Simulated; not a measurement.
**A two-dimensional sheet of Mo₂C of the M2X type: a line through an energy map**

One line of a two-coordinate grid on a two-dimensional sheet of Mo₂C of the M2X type (3 atoms in the cell): lattice constant a of the sheet (both vectors scaled alike) is varied, at thickness: height of Mo1 above Mo2, all heights scaled alike = 2.284 Å.

Program: an electronic-structure code. Level of theory: DFT PBE+D3(BJ), scalar-relativistic, plane waves, PAW. These are calculated values, not measurements.

20 further runs of the same task are left out: 20 set aside as unsound or not needed.

## 1. Starting point

Symmetry: P-3m1, No. 164, trigonal system. The conventional cell has a = 2.730 Å, b = 2.730 Å, c = 30.000 Å, α = 90.00°, β = 90.00°, γ = 120.00°. Mo (site symmetry 3m) is surrounded by 3 C at 1.95 Å. C (site symmetry -3m) has 6 Mo at 1.95 Å as nearest neighbours.

As a file:

```cif
data_structure
_symmetry_space_group_name_H-M 'P-3m1'
_symmetry_Int_Tables_number 164
_cell_length_a 2.7300
_cell_length_b 2.7300
_cell_length_c 30.0000
_cell_angle_alpha 90.000
_cell_angle_beta 90.000
_cell_angle_gamma 120.000
_cell_volume 193.63
loop_
_atom_site_label
_atom_site_type_symbol
_atom_site_symmetry_multiplicity
_atom_site_Wyckoff_symbol
_atom_site_fract_x
_atom_site_fract_y
_atom_site_fract_z
_atom_site_occupancy
Mo1 Mo 2 d 0.33333 0.66667 0.53807 1
C1 C 1 b 0.00000 0.00000 0.50000 1
```

This is the geometry of the first run shown, built on a cell relaxed beforehand with the same method.

## 2. The scan

Atoms count from 1 in the order of the input.

The lattice constant and the thickness of a sheet are varied, nothing relaxed.

- lattice constant a of the sheet (both vectors scaled alike): 7 values from 2.653 to 3.114 Å
- thickness: height of Mo1 above Mo2, all heights scaled alike: 7 values from 2.284 to 2.814 Å

Nothing else is relaxed. Points are written as (first, second).

## 3. Point (2.730 Å, 2.284 Å)

The sheet is isolated along c: the input cuts the Coulomb interaction between periodic copies.

Contents of input.yaml:

```yaml
crystal:
  lattice:
    - [2.73, 0.0, 0.0]
    - [-1.365, 2.3642493523, 0.0]
    - [0.0, 0.0, 30.0]
  atoms:
    - { symbol: Mo, position: [0.3333333333, 0.6666666667, 0.5380666667] }
    - { symbol: Mo, position: [0.6666666667, 0.3333333333, 0.4619333333] }
    - { symbol: C, position: [0.0, 0.0, 0.5] }
  periodic: [true, true, false]
basis:
  ecutwfc: 420
kpoints:
  mp_grid: { grid: [18, 18, 1] }
hamiltonian:
  xc: pbe
  dispersion: d3bj
scf:
  occupations: { method: gaussian, width: 0.1 }
output:
  forces: true
  stress: true
  eigenvalues: true
```

On the command line:

```
$ dft run input.yaml --threads 1 --pin off --max-ram 3072MiB --backend cpu --events-out ev --progress --plain --runs-dir out
```

What it wrote:

```text
Warning: RAYON_NUM_THREADS=1 ignored (pool sized by the plan → 1); use --threads N
Engine: dft, x86_64-unknown-linux-gnu
Pseudopotentials: kind: paw
Pseudopotential: Mo, paw, valence charge 14, recommended cutoff 420 eV (normal), Mo.paw
Pseudopotential: C, paw, valence charge 4, recommended cutoff 420 eV (normal), C.paw
Functional definition: PBE
  parameter kappa = 0.804
  parameter beta = 0.06672455060314922
  exchange = pbe_x(kappa = kappa, mu = beta*pi^2/3)
  correlation = pbe_c(beta = beta)
Crystal: 3 atoms, lattice volume = 193.632 Å³
Basis set: ecut = 420 eV, 3827 PW (Γ), exchange–correlation on 40×40×432 points (8 copies of the dense FFT grid, shifted against one another)
Bands: 20, of which v1, the nominal top of the filled ones, is band 16 counted from 1 (15 counted from 0)
Symmetry: 12 space group operations
Space group: P-3m1 (ITA 164), of the structure as read, at distance tolerance 5.8e-5 Å
k-points: 37 of 324
Non-local potential: Mo, projectors of the file, l = 0: 3, l = 1: 2, l = 2: 2, l = 3: 1
Non-local potential: C, projectors of the file, l = 0: 2, l = 1: 2, l = 2: 1
PAW form: soft (Blöchl's): semilocal exchange-correlation on the pseudo side does not see the compensation charge
PAW one-centre angular grid: Mo, 590 points (default); XC on 64 Gauss nodes
PAW one-centre angular grid: C, 110 points (default); XC on 64 Gauss nodes
Initial density: superposition of atomic densities (neutral atoms: chi_scale 0, normalization atom), corrected by the library's trained network
Initial wavefunctions: pseudopotential atomic-orbital guess
Functional: x = pbe(κ = 0.804, μ = 0.2195149727645171), c = pbe(β = 0.06672455060314922)
SCF iter   1: F=—  HF=-10159.851337 eV  |F-HF|=—  |Δ(HF+E_count)|=         —  Δρ=7.40e-3  dr2=2.37e-1  ethr=1.77e-3  ⟨swp⟩=12.3  Hψ=6432  notcnv=0
preconditioner: auto → LDOS  [insulator: Δε(μ)=0.135 eV  Ē_g=6.952 eV  σ=0.100 eV  W_gap=0.53  n_scr=18 (ndim 8)  ℏωp=10.7 eV  f_vac=0.773  D(μ)=1.96/eV (n_scr^D=12)  ε∞_Penn≈3.4  β→1.0]
SCF iter   2: F=—  HF=-10159.826717 eV  |F-HF|=—  |Δ(HF+E_count)|=   2.46e-2  Δρ=4.05e-3  dr2=8.42e-2  ethr=7.40e-4  ⟨swp⟩=4.4  Hψ=2252  notcnv=0  defer=5
SCF iter   3: F=—  HF=-10159.815009 eV  |F-HF|=—  |Δ(HF+E_count)|=   1.17e-2  Δρ=9.49e-4  dr2=5.52e-3  ethr=2.63e-4  ⟨swp⟩=3.8  Hψ=1929  notcnv=0  defer=5
SCF iter   4: F=—  HF=-10159.814342 eV  |F-HF|=—  |Δ(HF+E_count)|=   6.67e-4  Δρ=2.75e-4  dr2=1.85e-4  ethr=1.72e-5  ⟨swp⟩=3.9  Hψ=1867  notcnv=0  defer=5
SCF iter   5: F=—  HF=-10159.814357 eV  |F-HF|=—  |Δ(HF+E_count)|=   1.56e-5  Δρ=7.40e-5  dr2=1.17e-5  ethr=5.79e-7  ⟨swp⟩=3.8  Hψ=1709  notcnv=0  defer=5
SCF iter   6: F=—  HF=-10159.814515 eV  |F-HF|=—  |Δ(HF+E_count)|=   1.57e-4  Δρ=1.93e-5  dr2=6.58e-7  ethr=3.67e-8  ⟨swp⟩=4.1  Hψ=1754  notcnv=0  defer=5
SCF iter   7: F=-10159.814515 eV  HF=-10159.814515 eV  |F-HF|=1.37e-7  |Δ(HF+E_count)|=   7.71e-7  Δρ=3.89e-6  dr2=1.66e-8  ethr=3.13e-10  ⟨swp⟩=16.1  Hψ=6006  notcnv=0
SCF 1 converged in 7 iterations: F = -10159.814515 eV  dr2 = 1.66e-8
SCF converged after 7 iterations
Free energy (F): -10159.814515 eV
Harris-Foulkes:  -10159.814515 eV  (|F-HF|=1.37e-7)
Internal energy: -10159.804237 eV  (E = F + TS)
E sigma→0 (E₀):  -10159.809376 eV
Entropy (-TS):   -0.010278 eV (-3.426 meV/atom)
Fermi energy:    -4.973901 eV
--- Per-component energies (eV) ---
  E_band       = -909.309010
  E_kinetic    = 998.971105
  E_local      = -89980.831925  (includes V_loc(G=0)·N_el)
  E_nonlocal   = 317.657513
  E_hartree    = 44290.020522
  E_xc         = -422.109994
  E_vxc        = -527.057138  (∫ρ·V_xc dr)
  E_paw        = -6504.434051  (= ΣΔE_a)
  E_vpaw       = -298.081857  (= ΣTr[D̂ρ^β])
  E_aug_tail   = 0.000138  (compensation charges beyond the density's cutoff)
  E_ewald      = 41142.042111
  E_disp       = -1.119657  (pairwise vdW)
  E_smearing   = -0.010278  (= −TS)
  E_closure    = -0.000000  (closes the sum)
  Σ components = -10159.814515   (vs F -10159.814515, Δ=0.00e0)
--- Forces (eV/Å), atoms counted from 1 ---
  atom   1  Mo     0.00000000     0.00000000     6.01237029
  atom   2  Mo    -0.00000000    -0.00000000    -6.01237029
  atom   3  C      0.00000000     0.00000000     0.00000000
  max |Σ_I F_I| component: 1.05e-30 eV/Å
--- 2D stress c σ (N/m, compression-positive) ---
       44.744371       0.000000       0.000000
        0.000000      44.744371       0.000000
        0.000000       0.000000       0.000000
  P = ½ c Tr σ = 44.7444 N/m
--- Band table (eV; the first three rows and the last of 37) ---
  k-point 0: bands = ["-66.3252", "-66.1447", "-41.1807", "-40.0831", "-39.6674", "-39.6674", "-39.5827", "-39.5827", "-18.3606", "-13.4302", "-10.7301", "-10.7301", "-8.1548", "-6.6263", "-6.6263", "-5.9676", "-5.7546", "-4.4208", "-4.4208", "-3.3489"]
  k-point 1: bands = ["-66.3166", "-66.1385", "-41.1692", "-40.0841", "-39.7190", "-39.6842", "-39.6268", "-39.5882", "-18.3129", "-13.3136", "-10.8565", "-10.6968", "-8.1081", "-6.8576", "-6.5213", "-6.0264", "-5.7188", "-4.5507", "-4.5226", "-3.2457"]
  k-point 2: bands = ["-66.2919", "-66.1205", "-41.1367", "-40.0948", "-39.8568", "-39.7531", "-39.7294", "-39.6068", "-18.1867", "-12.9919", "-11.1789", "-10.6129", "-8.0254", "-7.2953", "-6.3459", "-6.2164", "-5.6614", "-4.6651", "-4.5787", "-3.0298"]
  k-point 36: bands = ["-65.9523", "-65.9523", "-40.9805", "-40.8430", "-40.8430", "-40.6036", "-40.1321", "-40.1321", "-17.6032", "-12.2401", "-12.2401", "-10.7161", "-7.1907", "-6.9580", "-6.9580", "-5.8264", "-3.1747", "-3.1747", "-1.4601", "-1.4601"]
```

Wall time 7.4 s (1 thread of Intel Xeon Platinum 8124M at 3.00GHz (Skylake/Cascade Lake), shared host); peak memory 0.48 GiB.

From the log: work function 4.97 eV.

## 4. The run at (2.807 Å, 2.284 Å)

input.yaml: that of step 3 with these lines changed.

```diff
@@ -2,4 +2,4 @@
   lattice:
-    - [2.73, 0.0, 0.0]
-    - [-1.365, 2.3642493523, 0.0]
+    - [2.807, 0.0, 0.0]
+    - [-1.4035, 2.4309333084, 0.0]
     - [0.0, 0.0, 30.0]
```

On the command line:

```
$ dft run input.yaml --threads 1 --pin off --max-ram 3072MiB --backend cpu --events-out ev --progress --plain --runs-dir out
```

What it wrote:

```text
Warning: RAYON_NUM_THREADS=1 ignored (pool sized by the plan → 1); use --threads N
[... 9 set-up lines as earlier in the session ...]
Crystal: 3 atoms, lattice volume = 204.709 Å³
Basis set: ecut = 420 eV, 4061 PW (Γ), exchange–correlation on 40×40×432 points (8 copies of the dense FFT grid, shifted against one another)
Bands: 20, of which v1, the nominal top of the filled ones, is band 16 counted from 1 (15 counted from 0)
[... 1 set-up line as earlier in the session ...]
Space group: P-3m1 (ITA 164), of the structure as read, at distance tolerance 5.9e-5 Å
k-points: 37 of 324
[... 8 set-up lines as earlier in the session ...]
SCF iter   1: F=—  HF=-10160.668629 eV  |F-HF|=—  |Δ(HF+E_count)|=         —  Δρ=6.02e-3  dr2=1.16e-1  ethr=1.77e-3  ⟨swp⟩=11.9  Hψ=6229  notcnv=0
preconditioner: auto → LDOS  [metal: Δε(μ)=0.045 eV  Ē_g=6.598 eV  σ=0.100 eV  W_gap=0.25  n_scr=18 (ndim 8)  ℏωp=10.4 eV  f_vac=0.773  D(μ)=1.60/eV (n_scr^D=10)  β→1.0]
SCF iter   2: F=—  HF=-10160.661724 eV  |F-HF|=—  |Δ(HF+E_count)|=   6.91e-3  Δρ=3.40e-3  dr2=5.62e-2  ethr=3.63e-4  ⟨swp⟩=3.9  Hψ=2273  notcnv=0  defer=5
SCF iter   3: F=—  HF=-10160.652014 eV  |F-HF|=—  |Δ(HF+E_count)|=   9.71e-3  Δρ=6.32e-4  dr2=2.48e-3  ethr=1.76e-4  ⟨swp⟩=3.2  Hψ=1601  notcnv=0  defer=5
SCF iter   4: F=—  HF=-10160.652087 eV  |F-HF|=—  |Δ(HF+E_count)|=   7.27e-5  Δρ=3.03e-4  dr2=1.45e-4  ethr=7.76e-6  ⟨swp⟩=3.6  Hψ=1843  notcnv=0  defer=5
SCF iter   5: F=—  HF=-10160.652068 eV  |F-HF|=—  |Δ(HF+E_count)|=   1.92e-5  Δρ=6.48e-5  dr2=7.08e-6  ethr=4.53e-7  ⟨swp⟩=4.0  Hψ=1817  notcnv=0  defer=5
SCF iter   6: F=—  HF=-10160.652226 eV  |F-HF|=—  |Δ(HF+E_count)|=   1.58e-4  Δρ=1.63e-5  dr2=4.94e-7  ethr=2.21e-8  ⟨swp⟩=3.6  Hψ=1694  notcnv=0  defer=5
SCF iter   7: F=-10160.652227 eV  HF=-10160.652227 eV  |F-HF|=9.98e-9  |Δ(HF+E_count)|=   6.14e-7  Δρ=5.78e-6  dr2=5.74e-8  ethr=3.13e-10  ⟨swp⟩=14.9  Hψ=5719  notcnv=0
SCF 1 converged in 7 iterations: F = -10160.652227 eV  dr2 = 5.74e-8
SCF converged after 7 iterations
Free energy (F): -10160.652227 eV
Harris-Foulkes:  -10160.652227 eV  (|F-HF|=9.98e-9)
Internal energy: -10160.643223 eV  (E = F + TS)
E sigma→0 (E₀):  -10160.647725 eV
Entropy (-TS):   -0.009004 eV (-3.001 meV/atom)
Fermi energy:    -4.988571 eV
--- Per-component energies (eV) ---
  E_band       = -906.651484
  E_kinetic    = 989.775375
  E_local      = -85263.286207  (includes V_loc(G=0)·N_el)
  E_nonlocal   = 315.767063
  E_hartree    = 41935.658133
  E_xc         = -419.565531
  E_vxc        = -523.638630  (∫ρ·V_xc dr)
  E_paw        = -6503.326704  (= ΣΔE_a)
  E_vpaw       = -296.562265  (= ΣTr[D̂ρ^β])
  E_aug_tail   = 0.000118  (compensation charges beyond the density's cutoff)
  E_ewald      = 38785.389727
  E_disp       = -1.055196  (pairwise vdW)
  E_smearing   = -0.009004  (= −TS)
  E_closure    = 0.000000  (closes the sum)
  Σ components = -10160.652227   (vs F -10160.652227, Δ=0.00e0)
--- Forces (eV/Å), atoms counted from 1 ---
  atom   1  Mo     0.00000000     0.00000000     3.90384199
  atom   2  Mo    -0.00000000    -0.00000000    -3.90384199
  atom   3  C     -0.00000000     0.00000000     0.00000000
  max |Σ_I F_I| component: 8.88e-16 eV/Å
--- 2D stress c σ (N/m, compression-positive) ---
       28.534786       0.000000       0.000000
        0.000000      28.534786       0.000000
        0.000000       0.000000       0.000000
  P = ½ c Tr σ = 28.5348 N/m
--- Band table (eV; the first three rows and the last of 37) ---
  k-point 0: bands = ["-66.3308", "-66.1746", "-41.0771", "-40.1221", "-39.8343", "-39.8343", "-39.7494", "-39.7494", "-18.2251", "-13.0997", "-10.5753", "-10.5753", "-7.7275", "-6.5545", "-6.5545", "-5.8461", "-5.6907", "-4.5842", "-4.5842", "-3.4393"]
  k-point 1: bands = ["-66.3245", "-66.1703", "-41.0680", "-40.1253", "-39.8722", "-39.8475", "-39.7829", "-39.7534", "-18.1814", "-12.9941", "-10.6895", "-10.5466", "-7.6946", "-6.7638", "-6.4632", "-5.9062", "-5.6477", "-4.6569", "-4.6555", "-3.3476"]
  k-point 2: bands = ["-66.3061", "-66.1578", "-41.0423", "-40.1445", "-39.9699", "-39.8835", "-39.8784", "-39.7670", "-18.0638", "-12.6998", "-10.9817", "-10.4739", "-7.6597", "-7.1479", "-6.2197", "-6.1996", "-5.5654", "-4.7566", "-4.6114", "-3.1328"]
  k-point 36: bands = ["-66.0497", "-66.0497", "-40.8688", "-40.7767", "-40.7767", "-40.5256", "-40.1772", "-40.1772", "-17.4053", "-11.8895", "-11.8895", "-10.4385", "-7.1090", "-6.9027", "-6.9027", "-5.6469", "-3.3881", "-3.3881", "-1.6825", "-1.6825"]
```

Run time: 7.5 s. Hardware: 1 thread of Intel Xeon Platinum 8124M at 3.00GHz (Skylake/Cascade Lake), shared host; peak memory 0.49 GiB.

From the log: work function 4.99 eV.

## 5. Point (2.884 Å, 2.284 Å)

input.yaml: that of step 4 with these lines changed.

```diff
@@ -2,4 +2,4 @@
   lattice:
-    - [2.807, 0.0, 0.0]
-    - [-1.4035, 2.4309333084, 0.0]
+    - [2.884, 0.0, 0.0]
+    - [-1.442, 2.4976172645, 0.0]
     - [0.0, 0.0, 30.0]
```

On the command line:

```
$ dft run input.yaml --threads 1 --pin off --max-ram 3072MiB --backend cpu --events-out ev --progress --plain --runs-dir out
```

What it wrote:

```text
[... 32 lines left out ...]
SCF 1 converged in 7 iterations: F = -10161.159883 eV  dr2 = 1.70e-8
SCF converged after 7 iterations
Free energy (F): -10161.159883 eV
Harris-Foulkes:  -10161.159883 eV  (|F-HF|=2.43e-8)
Internal energy: -10161.149715 eV  (E = F + TS)
E sigma→0 (E₀):  -10161.154799 eV
Entropy (-TS):   -0.010168 eV (-3.389 meV/atom)
Fermi energy:    -4.933907 eV
--- Per-component energies (eV) ---
  E_band       = -902.812820
  E_kinetic    = 981.743825
  E_local      = -80925.806334  (includes V_loc(G=0)·N_el)
  E_nonlocal   = 314.443205
  E_hartree    = 39771.325729
  E_xc         = -417.183881
  E_vxc        = -520.440308  (∫ρ·V_xc dr)
  E_paw        = -6502.475905  (= ΣΔE_a)
  E_vpaw       = -295.401964  (= ΣTr[D̂ρ^β])
  E_aug_tail   = 0.000105  (compensation charges beyond the density's cutoff)
  E_ewald      = 36617.799528
  E_disp       = -0.995986  (pairwise vdW)
  E_smearing   = -0.010168  (= −TS)
  E_closure    = -0.000000  (closes the sum)
  Σ components = -10161.159883   (vs F -10161.159883, Δ=0.00e0)
--- Forces (eV/Å), atoms counted from 1 ---
  atom   1  Mo     0.00000000     0.00000000     2.25405314
  atom   2  Mo    -0.00000000    -0.00000000    -2.25405314
  atom   3  C     -0.00000000     0.00000000     0.00000000
  max |Σ_I F_I| component: 3.29e-32 eV/Å
--- 2D stress c σ (N/m, compression-positive) ---
       14.868528      -0.000000       0.000000
        0.000000      14.868528       0.000000
        0.000000       0.000000       0.000000
  P = ½ c Tr σ = 14.8685 N/m
--- Band table (eV; the first three rows and the last of 37) ---
  k-point 0: bands = ["-66.3066", "-66.1713", "-40.9537", "-40.1245", "-39.9309", "-39.9309", "-39.8464", "-39.8464", "-18.0063", "-12.7149", "-10.3642", "-10.3642", "-7.2965", "-6.4570", "-6.4570", "-5.7244", "-5.6194", "-4.6677", "-4.6677", "-3.4822"]
  k-point 1: bands = ["-66.3018", "-66.1683", "-40.9465", "-40.1298", "-39.9578", "-39.9414", "-39.8719", "-39.8494", "-17.9661", "-12.6187", "-10.4683", "-10.3390", "-7.2753", "-6.6471", "-6.3780", "-5.7773", "-5.5701", "-4.7197", "-4.7050", "-3.4004"]
  k-point 2: bands = ["-66.2881", "-66.1598", "-40.9261", "-40.1572", "-40.0226", "-39.9701", "-39.9442", "-39.8592", "-17.8562", "-12.3481", "-10.7347", "-10.2747", "-7.2981", "-6.9658", "-6.1508", "-6.0719", "-5.4659", "-4.7861", "-4.6181", "-3.2252"]
  k-point 36: bands = ["-66.0930", "-66.0930", "-40.7461", "-40.6911", "-40.6911", "-40.4352", "-40.1772", "-40.1772", "-17.1471", "-11.5083", "-11.5083", "-10.1185", "-6.9897", "-6.8037", "-6.8037", "-5.4523", "-3.5530", "-3.5530", "-1.8591", "-1.8591"]
```

It took 7.7 s on 1 thread of Intel Xeon Platinum 8124M at 3.00GHz (Skylake/Cascade Lake), shared host; peak memory 0.5 GiB.

Read from this run: work function 4.93 eV.

## 6. The run at (2.961 Å, 2.284 Å)

input.yaml: that of step 5 with these lines changed.

```diff
@@ -2,4 +2,4 @@
   lattice:
-    - [2.884, 0.0, 0.0]
-    - [-1.442, 2.4976172645, 0.0]
+    - [2.961, 0.0, 0.0]
+    - [-1.4805, 2.5643012206, 0.0]
     - [0.0, 0.0, 30.0]
```

On the command line:

```
$ dft run input.yaml --threads 1 --pin off --max-ram 3072MiB --backend cpu --events-out ev --progress --plain --runs-dir out
```

What it wrote:

```text
[... 32 lines left out ...]
SCF 1 converged in 7 iterations: F = -10161.384007 eV  dr2 = 1.41e-8
SCF converged after 7 iterations
Free energy (F): -10161.384007 eV
Harris-Foulkes:  -10161.384007 eV  (|F-HF|=3.70e-8)
Internal energy: -10161.369594 eV  (E = F + TS)
E sigma→0 (E₀):  -10161.376800 eV
Entropy (-TS):   -0.014413 eV (-4.804 meV/atom)
Fermi energy:    -4.848181 eV
--- Per-component energies (eV) ---
  E_band       = -898.180029
  E_kinetic    = 974.734159
  E_local      = -76928.751450  (includes V_loc(G=0)·N_el)
  E_nonlocal   = 313.546262
  E_hartree    = 37777.125079
  E_xc         = -414.970636
  E_vxc        = -517.467718  (∫ρ·V_xc dr)
  E_paw        = -6501.823163  (= ΣΔE_a)
  E_vpaw       = -294.513706  (= ΣTr[D̂ρ^β])
  E_aug_tail   = 0.000074  (compensation charges beyond the density's cutoff)
  E_ewald      = 34619.711706
  E_disp       = -0.941624  (pairwise vdW)
  E_smearing   = -0.014413  (= −TS)
  E_closure    = -0.000000  (closes the sum)
  Σ components = -10161.384007   (vs F -10161.384007, Δ=0.00e0)
--- Forces (eV/Å), atoms counted from 1 ---
  atom   1  Mo     0.00000000     0.00000000     0.86366205
  atom   2  Mo    -0.00000000    -0.00000000    -0.86366205
  atom   3  C      0.00000000     0.00000000     0.00000000
  max |Σ_I F_I| component: 2.22e-16 eV/Å
--- 2D stress c σ (N/m, compression-positive) ---
        4.031727       0.000000       0.000000
        0.000000       4.031727       0.000000
        0.000000       0.000000       0.000000
  P = ½ c Tr σ = 4.0317 N/m
--- Band table (eV; the first three rows and the last of 37) ---
  k-point 0: bands = ["-66.2592", "-66.1421", "-40.8198", "-40.1005", "-39.9737", "-39.9737", "-39.8904", "-39.8904", "-17.7326", "-12.2998", "-10.1177", "-10.1177", "-6.8739", "-6.3432", "-6.3432", "-5.6012", "-5.5417", "-4.6915", "-4.6915", "-3.4915"]
  k-point 1: bands = ["-66.2557", "-66.1400", "-40.8141", "-40.1080", "-39.9914", "-39.9820", "-39.9097", "-39.8925", "-17.6954", "-12.2115", "-10.2131", "-10.0952", "-6.8635", "-6.5155", "-6.2749", "-5.6408", "-5.4873", "-4.7284", "-4.7127", "-3.4231"]
  k-point 2: bands = ["-66.2454", "-66.1343", "-40.7979", "-40.1423", "-40.0300", "-40.0049", "-39.9644", "-39.8996", "-17.5927", "-11.9618", "-10.4576", "-10.0375", "-6.9848", "-6.7268", "-6.0793", "-5.9084", "-5.3646", "-4.7693", "-4.6046", "-3.2740"]
  k-point 36: bands = ["-66.0958", "-66.0958", "-40.6167", "-40.5918", "-40.5918", "-40.3357", "-40.1455", "-40.1455", "-16.8533", "-11.1140", "-11.1140", "-9.7769", "-6.8453", "-6.6746", "-6.6746", "-5.2520", "-3.6754", "-3.6754", "-2.0068", "-2.0068"]
```

It took 8 s on 1 thread of Intel Xeon Platinum 8124M at 3.00GHz (Skylake/Cascade Lake), shared host; peak memory 0.51 GiB.

From the log: work function 4.85 eV.

(Part 1 of 2 ends here.)
